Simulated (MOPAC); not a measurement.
# PM6-DH2X (COSMO hexane) run of BH2OF3 (SMILES [OH2+][B-](F)(F)F)

Aim: a structure relaxation of BH2OF3. 

Program for the calculation: MOPAC 23.2.5.

4 further runs of the same task are left out: 1 that didn't finish, 3 set aside as unsound or not needed.

### Step 1. The structure to begin with

BH2OF3: 7 atoms, total charge 0, spin state singlet. SMILES: `[OH2+][B-](F)(F)F`. The coordinates come from a GFN2-xTB relaxation. The run starts from this shape.

Bond lengths: O1–B2 1.790 Å, B2–F3 1.328 Å, B2–F4 1.343 Å, B2–F5 1.328 Å, O1–H6 0.967 Å, O1–H7 0.967 Å. Angles: O1–B2–F3 101.9°, O1–B2–F4 99.7°, O1–B2–F5 101.9°, F3–B2–F4 115.6°, F3–B2–F5 117.8°, F4–B2–F5 115.6°, B2–O1–H6 105.2°, B2–O1–H7 105.1°, H6–O1–H7 109.9°.

### Step 2. A geometry optimisation at PM6-DH2X (COSMO hexane)

Input file bf3h2o.mop:

```
pm6-dh2x gnorm=0.05 relscf=0.0001 cycles=200 itry=300 ++
eps=1.88 bfgs singlet shift=1 threads=1 aux(precision=6)
job BF3H2O

O     -0.640830     0.837220     0.192470
B      0.618140    -0.409990    -0.056110
F      1.121460    -0.538850     1.166310
F     -0.150340    -1.427490    -0.477110
F      1.382050     0.154330    -0.984750
H     -1.258980     0.449410     0.826840
H     -1.071500     0.935380    -0.667650
```

The run is started by

```
mopac bf3h2o.mop
```

bf3h2o.out:

```text
MOPAC v23.2.5
PM6-DH2X CALCULATION RESULTS

 *  PM6-DH2X   - CORRECT DISPERSION, HALOGEN AND HYDROGEN BOND TERMS USING PM6-DH2X
 *  SINGLET    - SPIN STATE DEFINED AS A SINGLET
 *  EPS=1.88   - USE COSMO IMPLICIT SOLVATION MODEL
 *  BFGS       - USE THE BFGS GEOMETRY OPTIMIZER
 *  THREADS=1  - MULTI-THREADING NOT USED
 *  CYCLES=    - DO A MAXIMUM OF 200 STEPS
 *  GNORM      - EXIT WHEN GRADIENT NORM DROPS BELOW 0.050
 *  RELSCF     - DEFAULT SCF CRITERION MULTIPLIED BY 0.0001
 *              (DEFAULT SCF CRITERION = 0.00010)
 *  SHIFT      - A DAMPING FACTOR OF    1.00 DEFINED
 *  ITRY=      - DO A MAXIMUM OF   300 ITERATIONS FOR SCF
 *  AUX        - OUTPUT AUXILIARY INFORMATION
pm6-dh2x gnorm=0.05 relscf=0.0001 cycles=200 itry=300 eps=1.88 bfgs singlet shift=1 threads=1 aux(precision=6)
 job BF3H2O

   ATOM   CHEMICAL          X               Y               Z
  NUMBER   SYMBOL      (ANGSTROMS)     (ANGSTROMS)     (ANGSTROMS)

     1       O         -0.64083000  *   0.83722000  *   0.19247000  *
     2       B          0.61814000  *  -0.40999000  *  -0.05611000  *
     3       F          1.12146000  *  -0.53885000  *   1.16631000  *
     4       F         -0.15034000  *  -1.42749000  *  -0.47711000  *
     5       F          1.38205000  *   0.15433000  *  -0.98475000  *
     6       H         -1.25898000  *   0.44941000  *   0.82684000  *
     7       H         -1.07150000  *   0.93538000  *  -0.66765000  *

          CARTESIAN COORDINATES

    NO.       ATOM           X           Y           Z

     1         O         -0.6408      0.8372      0.1925
     2         B          0.6181     -0.4100     -0.0561
     3         F          1.1215     -0.5389      1.1663
     4         F         -0.1503     -1.4275     -0.4771
     5         F          1.3821      0.1543     -0.9848
     6         H         -1.2590      0.4494      0.8268
     7         H         -1.0715      0.9354     -0.6677

           Empirical Formula: H2 O B F3  =     7 atoms

      MOLECULAR POINT GROUP   :   Cs

 SINGLET STATE CALCULATION

      RHF CALCULATION, NO. OF DOUBLY OCCUPIED LEVELS = 16

          Geometry optimization using BFGS
  SCF CRITERION =    0.1000E-07
 CYCLE:     1 TIME:   0.008 TIME LEFT:  2.00D  GRAD.:    80.333 HEAT: -347.2728
 CYCLE:     2 TIME:   0.004 TIME LEFT:  2.00D  GRAD.:    52.566 HEAT: -347.9944
 CYCLE:     3 TIME:   0.004 TIME LEFT:  2.00D  GRAD.:    56.122 HEAT: -348.0275
 CYCLE:     4 TIME:   0.000 TIME LEFT:  2.00D  GRAD.:    44.556 HEAT: -348.4643
 CYCLE:     5 TIME:   0.004 TIME LEFT:  2.00D  GRAD.:    16.188 HEAT: -349.1265
 CYCLE:     6 TIME:   0.004 TIME LEFT:  2.00D  GRAD.:    14.254 HEAT: -349.1791
 CYCLE:     7 TIME:   0.004 TIME LEFT:  2.00D  GRAD.:     8.870 HEAT: -349.2482
 CYCLE:     8 TIME:   0.004 TIME LEFT:  2.00D  GRAD.:     3.652 HEAT: -349.2961
 CYCLE:     9 TIME:   0.008 TIME LEFT:  2.00D  GRAD.:     6.237 HEAT: -349.3141
 CYCLE:    10 TIME:   0.008 TIME LEFT:  2.00D  GRAD.:     3.818 HEAT: -349.3185
 CYCLE:    11 TIME:   0.004 TIME LEFT:  2.00D  GRAD.:     2.456 HEAT: -349.3192
 CYCLE:    12 TIME:   0.004 TIME LEFT:  2.00D  GRAD.:     2.665 HEAT: -349.3250
 CYCLE:    13 TIME:   0.008 TIME LEFT:  2.00D  GRAD.:     2.167 HEAT: -349.3270
 CYCLE:    14 TIME:   0.008 TIME LEFT:  2.00D  GRAD.:     4.603 HEAT: -349.3460
 CYCLE:    15 TIME:   0.008 TIME LEFT:  2.00D  GRAD.:     1.569 HEAT: -349.3474
 CYCLE:    16 TIME:   0.004 TIME LEFT:  2.00D  GRAD.:     0.760 HEAT: -349.3509
 CYCLE:    17 TIME:   0.004 TIME LEFT:  2.00D  GRAD.:     0.508 HEAT: -349.3544

                    NO POINT LOWER IN ENERGY THAN THE STARTING POINT
                    COULD BE FOUND IN THE LINE MINIMIZATION
 CYCLE:    18 TIME:   0.020 TIME LEFT:  2.00D  GRAD.:     0.509 HEAT: -349.3544

                    NO POINT LOWER IN ENERGY THAN THE STARTING POINT
                    COULD BE FOUND IN THE LINE MINIMIZATION

                    SINCE COS WAS JUST RESET,THE SEARCH IS BEING ENDED

 -------------------------------------------------------------------------------
 pm6-dh2x gnorm=0.05 relscf=0.0001 cycles=200 itry=300 eps=1.88 bfgs singlet shift=1 threads=1 aux(precision=6)
 job BF3H2O

     THE LINE MINIMIZATION FAILED TWICE IN A ROW.   TAKE CARE!
     SCF FIELD WAS ACHIEVED

                              PM6-DH2X CALCULATION

          FINAL HEAT OF FORMATION =       -349.35440 KCAL/MOL =   -1461.69882 KJ/MOL
          VAN DER WAALS AREA      =         94.77 SQUARE ANGSTROMS

          DIELECTRIC ENERGY       =         -0.28891 EV
          COSMO AREA              =         94.77 SQUARE ANGSTROMS
          COSMO VOLUME            =         77.60 CUBIC ANGSTROMS

          GRADIENT NORM           =          0.50665          =       0.19150 PER ATOM
          IONIZATION POTENTIAL    =         13.897834 EV
          HOMO LUMO ENERGIES (EV) =        -13.898  0.806
          NO. OF FILLED LEVELS    =         16
          MOLECULAR WEIGHT        =         85.8204         POINT GROUP:  Cs

          MOLECULAR DIMENSIONS (Angstroms)

            Atom       Atom       Distance
            H     7    F     3     3.17744
            H     6    F     5     3.06537
            F     4    O     1     2.01858

          SCF CALCULATIONS        =         45

          WALL-CLOCK TIME         =      0.141 SECONDS
          COMPUTATION TIME        =      0.118 SECONDS

   ATOM   CHEMICAL          X               Y               Z
  NUMBER   SYMBOL      (ANGSTROMS)     (ANGSTROMS)     (ANGSTROMS)

     1       O         -0.57290637  *   0.74422006  *   0.16828746  *
     2       B          0.56441812  *  -0.38328276  *  -0.05575178  *
     3       F          1.07111040  *  -0.49149284  *   1.17748604  *
     4       F         -0.13375982  *  -1.44881695  *  -0.48346164  *
     5       F          1.33441375  *   0.20253999  *  -0.97948836  *
     6       H         -1.26320848  *   0.47765717  *   0.82804770  *
     7       H         -1.07106276  *   0.96958168  *  -0.65894727  *

                             CARTESIAN COORDINATES

   1    O       -0.572906369     0.744220063     0.168287465
   2    B        0.564418121    -0.383282762    -0.055751782
   3    F        1.071110397    -0.491492835     1.177486036
   4    F       -0.133759815    -1.448816950    -0.483461635
   5    F        1.334413753     0.202539995    -0.979488355
   6    H       -1.263208485     0.477657172     0.828047703
   7    H       -1.071062763     0.969581677    -0.658947272

           Empirical Formula: H2 O B F3  =     7 atoms

      MOLECULAR POINT GROUP   :   Cs

                  EIGENVALUES
 -40.53955 -40.45406 -40.29434 -32.42116 -20.63414 -20.40334 -18.09324 -17.32882
 -16.92586 -15.68811 -15.23411 -15.21134 -15.19716 -14.35978 -14.29156 -13.89783
   0.80557   2.38385   3.43578   3.88222   4.62138   4.79887

              NET ATOMIC CHARGES AND DIPOLE CONTRIBUTIONS

  ATOM NO.   TYPE          CHARGE      No. of ELECS.   s-Pop       p-Pop
    1          O          -0.406898        6.4069     1.71248     4.69442
    2          B           0.644762        2.3552     0.85277     1.50247
    3          F          -0.318385        7.3184     1.95029     5.36809
    4          F          -0.342771        7.3428     1.95111     5.39166
    5          F          -0.318547        7.3185     1.95030     5.36825
    6          H           0.370658        0.6293     0.62934
    7          H           0.371181        0.6288     0.62882
 DIPOLE           X         Y         Z       TOTAL
 POINT-CHG.    -4.750     2.765     0.292     5.504
 HYBRID        -0.404    -0.003    -0.053     0.407
 SUM           -5.154     2.762     0.239     5.852

          ATOMIC ORBITAL ELECTRON POPULATIONS

     Atom    s        px        py        pz
    1  O   1.71248   1.47856   1.78447   1.43139
    2  B   0.85277   0.47954   0.47877   0.54416
    3  F   1.95029   1.88313   1.95309   1.53187
    4  F   1.95111   1.82250   1.65194   1.91723
    5  F   1.95030   1.78771   1.85891   1.72162
    6  H   0.62934
    7  H   0.62882

 *                    *
 * JOB ENDED NORMALLY *
 *                    *

 TOTAL JOB TIME:             0.14 SECONDS

 == MOPAC DONE ==
```

It took 0.16 s on 1 thread of Intel Xeon 6975P-C (Granite Rapids), shared host.

Steps, from the record of the run:

| step | energy from the first frame kept (eV) | largest force (eV/Å) |
| --- | --- | --- |
| 0 | 0.0000 | 2.6979 |
| 1 | -0.0313 | 1.3824 |
| 2 | -0.0327 | 1.4675 |
| 3 | -0.0517 | 1.3146 |
| 4 | -0.0804 | 0.4921 |
| 5 | -0.0827 | 0.4355 |
| 6 | -0.0857 | 0.2387 |
| 7 | -0.0877 | 0.1050 |
| 8 | -0.0885 | 0.1910 |
| 9 | -0.0887 | 0.1052 |
| 10 | -0.0887 | 0.0672 |
| 11 | -0.0890 | 0.0664 |
| 12 | -0.0891 | 0.0578 |
| 13 | -0.0899 | 0.1361 |
| 14 | -0.0900 | 0.0430 |
| 15 | -0.0901 | 0.0161 |
| 16 | -0.0903 | 0.0149 |
| 17 | -0.0903 | 0.0149 |

After the run. Bond lengths: O1–B2 1.617 Å, B2–F3 1.338 Å, B2–F4 1.344 Å, B2–F5 1.338 Å, O1–H6 0.991 Å, O1–H7 0.992 Å. Angles: O1–B2–F3 101.2°, O1–B2–F4 103.4°, O1–B2–F5 101.3°, F3–B2–F4 115.2°, F3–B2–F5 117.0°, F4–B2–F5 115.2°, B2–O1–H6 113.2°, B2–O1–H7 113.3°, H6–O1–H7 105.5°.

### Step 3. Summary of results

Level: PM6-DH2X (COSMO hexane).

```
         quantity            value
    dipole moment           5.85 D
      HOMO energy        -13.90 eV
      LUMO energy          0.81 eV
    HOMO–LUMO gap         14.70 eV
heat of formation  -349.4 kcal/mol
```

What this shows: At the final geometry: Bond lengths: O1–B2 1.617 Å, B2–F3 1.338 Å, B2–F4 1.344 Å, B2–F5 1.338 Å, O1–H6 0.991 Å, O1–H7 0.992 Å. Angles: O1–B2–F3 101.2°, O1–B2–F4 103.4°, O1–B2–F5 101.3°, F3–B2–F4 115.2°, F3–B2–F5 117.0°, F4–B2–F5 115.2°, B2–O1–H6 113.2°, B2–O1–H7 113.3°, H6–O1–H7 105.5°. The optimisation stopped short of its gradient threshold. 
